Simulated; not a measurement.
# H2NO (SMILES N[O]): UHSE06/STO-3G

Aim: the electronic atomisation energy of H2NO at UHSE06/STO-3G, from 4 runs. 

Program for the calculation: unnamed code.

54 further runs of the same task are left out: 4 that didn't finish, 50 set aside as unsound or not needed.

## Step 1: The structure to begin with

H2NO: 4 atoms, total charge 0, spin state doublet. As SMILES, `N[O]`. The coordinates come from a GFN2-xTB relaxation.

Bond lengths: N1–O2 1.277 Å, N1–H3 1.017 Å, N1–H4 1.017 Å. Angles: O2–N1–H3 118.4°, O2–N1–H4 118.4°, H3–N1–H4 119.4°.

## Step 2: The energy at UHSE06/STO-3G

Input file input.yaml:

```yaml
crystal:
  periodic: [false, false, false]
  atoms:
    - {symbol: "N", position_ang: [-0.015110, 0.041110, -0.107550]}
    - {symbol: O, position_ang: [0.804330, 0.357230, 0.819800]}
    - {symbol: H, position_ang: [-0.968410, 0.390510, -0.050090]}
    - {symbol: H, position_ang: [0.179190, -0.788850, -0.662160]}
basis:
  gaussian:
    orbitals: STO-3G
magnetization:
  spin_polarized: true
  initial_magnetization: 1
hamiltonian:
  xc: {name: HSE06}
accuracy: high
```

Command:

```
$ dft run input.yaml --threads 1 --pin off --max-ram 2610MiB --events-out events.jsonl --progress --plain --runs-dir runs
```

The log of the run:

```text
Warning: RAYON_NUM_THREADS=1 ignored (pool sized by the plan → 1); use --threads N
Functional definition: HSE06
  name "HSE06"
  parameter a = 0.25
  parameter omega = 0.11/bohr
  exchange = pbe_x - a*pbe_x_sr(omega) + a*exact_x_sr(omega)
  correlation = pbe_c
188 factors; integrals over basis functions are off by at most 1.2e-8 eV
42 factors; integrals over basis functions are off by at most 3.7e-10 eV
mean field evaluation 1: about -3513.5666 eV, gradient 1.3e1 eV
mean field evaluation 2: about -3512.8778 eV, gradient 1.9e1 eV
mean field evaluation 4: about -3514.9308 eV, gradient 5.7e-1 eV
mean field evaluation 8: about -3514.9378 eV, gradient 2.6e-3 eV
mean field evaluation 16: about -3514.9378 eV, gradient 3.3e-7 eV
mean field -3514.93784417 eV, -129.1715832626 hartree, gradient 7.2e-8 eV, S^2 0.750712; 0 other end points of the search recorded, 0 dependent functions left out
reference -3514.93784559 eV, -129.1715833151 hartree; 9, 8 occupied and 3, 4 virtual orbitals, 188 factors
Total energy: -3514.93784559 eV, -129.1715833151 hartree
```

Wall time 1.1 s (1 thread of Arm Neoverse V2, shared host); peak memory 0.1 GiB.

## Step 3: The H atom, same level

Input file molecule.yaml:

```yaml
basis:
  gaussian:
    orbitals: STO-3G
crystal:
  periodic: [false, false, false]
  atoms:
    - {symbol: H, position_ang: [0.000000, 0.000000, 0.000000]}
hamiltonian:
  xc: hse06
accuracy: high
magnetization:
  spin_polarized: true
  initial_magnetization: 1
```

Run the same way, it converges to -0.46620 Eh (log not shown).

## Step 4: The N atom, same level

Input file run.yaml:

```yaml
crystal:
  periodic: [false, false, false]
  atoms:
    - symbol: N
      position_ang: [0.000000, 0.000000, 0.000000]
basis:
  gaussian: {orbitals: STO-3G}
magnetization: {spin_polarized: true, initial_magnetization: 3}
hamiltonian: {xc: hse06}
accuracy: high
```

Run the same way, it converges to -53.83615 Eh (log not shown).

## Step 5: The O atom at the same level

Input file input.yaml:

```yaml
crystal:
  periodic: [false, false, false]
  atoms:
    - {symbol: O, position_ang: [0.000000, 0.000000, 0.000000]}
basis:
  gaussian:
    orbitals: STO-3G
magnetization:
  spin_polarized: true
  initial_magnetization: 2
hamiltonian:
  xc: {name: HSE06}
accuracy: high
```

Run the same way, it converges to -73.97333 Eh (log not shown).

## Step 6: Results

At UHSE06/STO-3G:

```
                     quantity          value
       molecule: total energy  -129.17158 Eh
               molecule: ⟨S²⟩          0.751
         H atom: total energy    -0.46620 Eh
                 H atom: ⟨S²⟩          0.750
         N atom: total energy   -53.83615 Eh
                 N atom: ⟨S²⟩          3.750
         O atom: total energy   -73.97333 Eh
                 O atom: ⟨S²⟩          2.000
electronic atomisation energy      11.693 eV
```

What this shows: Taking the molecule apart into free atoms costs 11.69 eV (270 kcal/mol), before zero-point energy and without spin-orbit coupling. In a minimal basis such a difference can be off by several eV, whatever the method.
